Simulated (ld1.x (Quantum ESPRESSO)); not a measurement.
**Tellurium: generating and testing a PAW potential**

Do these settings give a usable potential? It is generated, then checked for transferability, scattering, ghosts and hardness.

The numbers are computed with ld1.x (Quantum ESPRESSO) 7.5 (LDA (PW92), scalar-relativistic, spin-unpolarised reference atom).

### 1 Settings

Typed settings, in words:

```
element                 : tellurium (Te, Z = 52)
type                    : PAW
frozen core             : [Ar] 3d10
valence charge          : 24
reference configuration : 4s2 4p6 4d10 5s2 5p4
partial waves           : 4s (bound): rcut 1.00, rcutus 1.20 bohr; 5s (bound): rcut 1.00, rcutus 1.20 bohr; 4p (bound): rcut 1.45, rcutus 1.60 bohr; 5p (bound): rcut 1.45, rcutus 1.60 bohr; 4d (bound): rcut 0.85, rcutus 1.10 bohr; 4d channel at -2.65 Ry: rcut 0.85, rcutus 1.10 bohr
local potential         : all-electron potential smoothed inside 1.00 bohr (lloc = -1)
core correction         : Bessel-smoothed model core, default radius (core density twice the valence density)
augmentation charge     : PSQ, inside the norm-conserving radii
```

### 2 The generation run

Te.in

```
 &input
   title='Te', zed=52., rel=1, dft='PW', iswitch=3,
   config='[Kr] 4d10 5s2 5p4',
   nld=3, rlderiv=1.75, eminld=-14.0, emaxld=5.0, deld=0.04
 /
 &inputp
   pseudotype=3, lpaw=.true., tm=.true., lloc=-1, rcloc=1.00,
   nlcc=.true., new_core_ps=.true.,
   which_augfun='PSQ', rmatch_augfun_nc=.true.,
   file_pseudopw='Te.UPF', file_wfcaegen='ae.wfc', file_wfcncgen='nc.wfc', file_beta='beta', file_chi='chi', file_wfcusgen='us.wfc'
 /
6
4S  1  0   2.00   0.00  1.00  1.20  0.0
5S  2  0   2.00   0.00  1.00  1.20  0.0
4P  2  1   6.00   0.00  1.45  1.60  0.0
5P  3  1   4.00   0.00  1.45  1.60  0.0
4D  3  2  10.00   0.00  0.85  1.10  0.0
4D  3  2   0.00  -2.65  0.85  1.10  0.0
 &test
   configts(1)='4s2 4p6 4d10 5s2 5p4'
 /
```

Started as:

```console
$ ld1.x < Te.in > Te.out
```

What the program wrote to Te.out (without the banner and most projector matrices):

```text
     Program LD1 v.7.5
     --------------------------- All-electron run ----------------------------

     Te
     scalar relativistic calculation

     atomic number is 52.00
     dft =PW   lsd =0 sic =0 latt =0  beta=0.20 tr2=1.0E-14
     Exchange-correlation= PW
                           (   1   4   0   0   0   0   0)
     mesh =1245 r(mesh) =  99.36066 a.u. xmin = -7.00 dx = 0.01250
     1 Ry =  13.60569312 eV, c = 137.03599908

     n l     nl                  e(Ry)          e(Ha)          e(eV)
     1 0     1S 1( 2.00)     -2322.0749     -1161.0374    -31593.4379
     2 0     2S 1( 2.00)      -356.1607      -178.0804     -4845.8134
     2 1     2P 1( 6.00)      -319.9065      -159.9533     -4352.5498
     3 0     3S 1( 2.00)       -70.8393       -35.4197      -963.8184
     3 1     3P 1( 6.00)       -59.0535       -29.5268      -803.4642
     4 0     4S 1( 2.00)       -12.0534        -6.0267      -163.9953
     4 1     4P 1( 6.00)        -8.3933        -4.1967      -114.1969
     3 2     3D 1(10.00)       -41.1810       -20.5905      -560.2962
     4 2     4D 1(10.00)        -3.0649        -1.5325       -41.7006
     5 0     5S 1( 2.00)        -1.1288        -0.5644       -15.3576
     5 1     5P 1( 4.00)        -0.4492        -0.2246        -6.1111

     final scf error:  9.6E-15 reached in  36 iterations

     Etot =  -13577.696645 Ry,   -6788.848323 Ha, -184733.973871 eV

     Ekin =   14222.642565 Ry,    7111.321283 Ha,  193508.910144 eV
     Encl =  -32856.295653 Ry,  -16428.147827 Ha, -447032.675818 eV
     Eh   =    5395.634599 Ry,    2697.817299 Ha,   73411.348555 eV
     Exc  =    -339.678156 Ry,    -169.839078 Ha,   -4621.556751 eV

     normalization and overlap integrals

     s(1S/1S) =  1.000000  <r> =   0.0278  <r2> =    0.0010  r(max) =   0.0181
     s(2S/2S) =  1.000000  <r> =   0.1200  <r2> =    0.0170  r(max) =   0.1014
     s(2P/2P) =  1.000000  <r> =   0.1048  <r2> =    0.0134  r(max) =   0.0810
     s(3S/3S) =  1.000000  <r> =   0.3226  <r2> =    0.1190  r(max) =   0.2934
     s(3P/3P) =  1.000000  <r> =   0.3206  <r2> =    0.1192  r(max) =   0.2861
     s(4S/4S) =  1.000000  <r> =   0.7647  <r2> =    0.6613  r(max) =   0.7038
     s(4P/4P) =  1.000000  <r> =   0.8213  <r2> =    0.7700  r(max) =   0.7399
     s(3D/3D) =  1.000000  <r> =   0.2970  <r2> =    0.1045  r(max) =   0.2372
     s(4D/4D) =  1.000000  <r> =   0.9732  <r2> =    1.1146  r(max) =   0.8076
     s(5S/5S) =  1.000000  <r> =   2.0760  <r2> =    4.9007  r(max) =   1.7749
     s(5P/5P) =  1.000000  <r> =   2.6628  <r2> =    8.2316  r(max) =   2.1679

     ------------------------ End of All-electron run ------------------------

     --------------------- Generating PAW atomic setup --------------------

      Generating local potential from pseudized AE potential:
      Matching radius rcloc =   1.0000

      Local pseudo, rcloc= 0.999 Estimated cut-off energy=    24.89 Ry

      Computing core charge for nlcc:

       r > 0.50 : true rho core
      Core charge pseudized with two Bessel functions
      Integrated core pseudo-charge :  18.62
      Wfc-us  4S rcutus= 1.190  Estimated cut-off energy=    38.77 Ry
      Wfc-us  5S rcutus= 1.190  Estimated cut-off energy=    77.75 Ry
      Wfc-us  4P rcutus= 1.606  Estimated cut-off energy=    34.63 Ry
      Wfc-us  5P rcutus= 1.606  Estimated cut-off energy=    26.63 Ry
      Wfc-us  4D rcutus= 1.104  Estimated cut-off energy=    95.02 Ry
      Wfc-us  4D rcutus= 1.104  Estimated cut-off energy=    96.36 Ry

     Required augmentation: PSQ   radius:    1.600000

     Q pseudized with Bessel functions
     Expected ecutrho=     500.3230 due to l1=  2   l2=  2

     Estimated PAW energy = -824.743405 Ryd

     The PAW screened D coefficients
    34.08100    16.11026     0.00000     0.00000     0.00000     0.00000
    16.11026     7.51543     0.00000     0.00000     0.00000     0.00000
     0.00000     0.00000    -2.88939    -1.16354     0.00000     0.00000
     0.00000     0.00000    -1.16354     0.24380     0.00000     0.00000
     0.00000     0.00000     0.00000     0.00000     0.55534     0.34027
     0.00000     0.00000     0.00000     0.00000     0.34027     0.20891

     The PAW descreened D coefficients (US)
     2.53004    -0.42336     0.00000     0.00000     0.00000     0.00000
    -0.42336    -0.76208     0.00000     0.00000     0.00000     0.00000
     0.00000     0.00000    12.49537     4.79046     0.00000     0.00000
     0.00000     0.00000     4.79046     2.22702     0.00000     0.00000
     0.00000     0.00000     0.00000     0.00000     1.87625     1.17848
     0.00000     0.00000     0.00000     0.00000     1.17848     0.74067

     ------------------- End of pseudopotential generation -------------------

     [... the all-electron block is printed once more ...]


     Computing logarithmic derivative in   1.74199
     Computing logarithmic derivative in   1.74199
     Computing the partial wave expansion
     R is outside the sphere for l=    0 j= 0.00
     R is outside the sphere for l=    0 j= 0.00
     R is outside the sphere for l=    1 j= 0.00
     R is outside the sphere for l=    1 j= 0.00
     R is outside the sphere for l=    2 j= 0.00
     R is outside the sphere for l=    2 j= 0.00

     ---------------------- Testing the pseudopotential ----------------------

     Te
     scalar relativistic calculation

     atomic number is 52.00   valence charge is 24.00
     dft = SLA  PW   NOGX NOGC   lsd =0 sic =0 latt =0  beta=0.20 tr2=1.0E-14
     mesh =1245 r(mesh) =  99.36066 xmin = -7.00 dx = 0.01250

     n l     nl             e AE (Ry)        e PS (Ry)    De AE-PS (Ry)
     1 0     4S   1( 2.00)      -12.05343      -12.05318       -0.00025
     2 1     4P   1( 6.00)       -8.39332       -8.39308       -0.00023
     3 2     4D   1(10.00)       -3.06494       -3.06478       -0.00016
     2 0     5S   1( 2.00)       -1.12876       -1.12871       -0.00006
     3 1     5P   1( 4.00)       -0.44916       -0.44914       -0.00002

     eps = 5.4E-15  iter =  9

     Etot =  -13577.696645 Ry,   -6788.848323 Ha, -184733.973871 eV
     Etotps =  -824.743687 Ry,    -412.371843 Ha,  -11221.209510 eV

     Ekin =     694.410710 Ry,     347.205355 Ha,    9447.939026 eV
     Encl =   -1620.432050 Ry,    -810.216025 Ha,  -22047.101198 eV
     Ehrt =     440.957175 Ry,     220.478587 Ha,    5999.528000 eV
     Ecxc =    -339.679522 Ry,    -169.839761 Ha,   -4621.575337 eV
     (Ecc =    -104.689282 Ry,     -52.344641 Ha,   -1424.370243 eV)

     ---------------------- End of pseudopotential test ----------------------
```

Run time: 2.1 s. Hardware: 1 thread of Neoverse-V2, shared host. (Generation and the later configuration tests together.)

All-electron and pseudo partial waves u(r) = r·R(r), from the program's wave files:

```tsv
r (bohr)	5s AE	5s PS
0.080	-0.1793	-0.2347
0.160	0.0984	-0.4449
0.240	0.2664	-0.6098
0.320	0.1406	-0.7149
0.400	-0.0939	-0.7542
0.480	-0.2905	-0.7296
0.560	-0.3916	-0.6503
0.640	-0.3956	-0.5296
0.720	-0.3246	-0.3828
0.800	-0.2059	-0.2240
0.880	-0.0633	-0.0643
0.960	0.0856	0.0886
1.040	0.2286	0.2305
1.120	0.3586	0.3589
1.200	0.4718	0.4718
1.280	0.5667	0.5667
1.360	0.6433	0.6433
1.440	0.7027	0.7027
1.520	0.7464	0.7464
1.600	0.7761	0.7761
1.680	0.7936	0.7936
1.760	0.8007	0.8007
1.840	0.7992	0.7992
1.920	0.7904	0.7904
2.000	0.7758	0.7758
2.080	0.7565	0.7565
```

(Continued in part 2 of 2.)
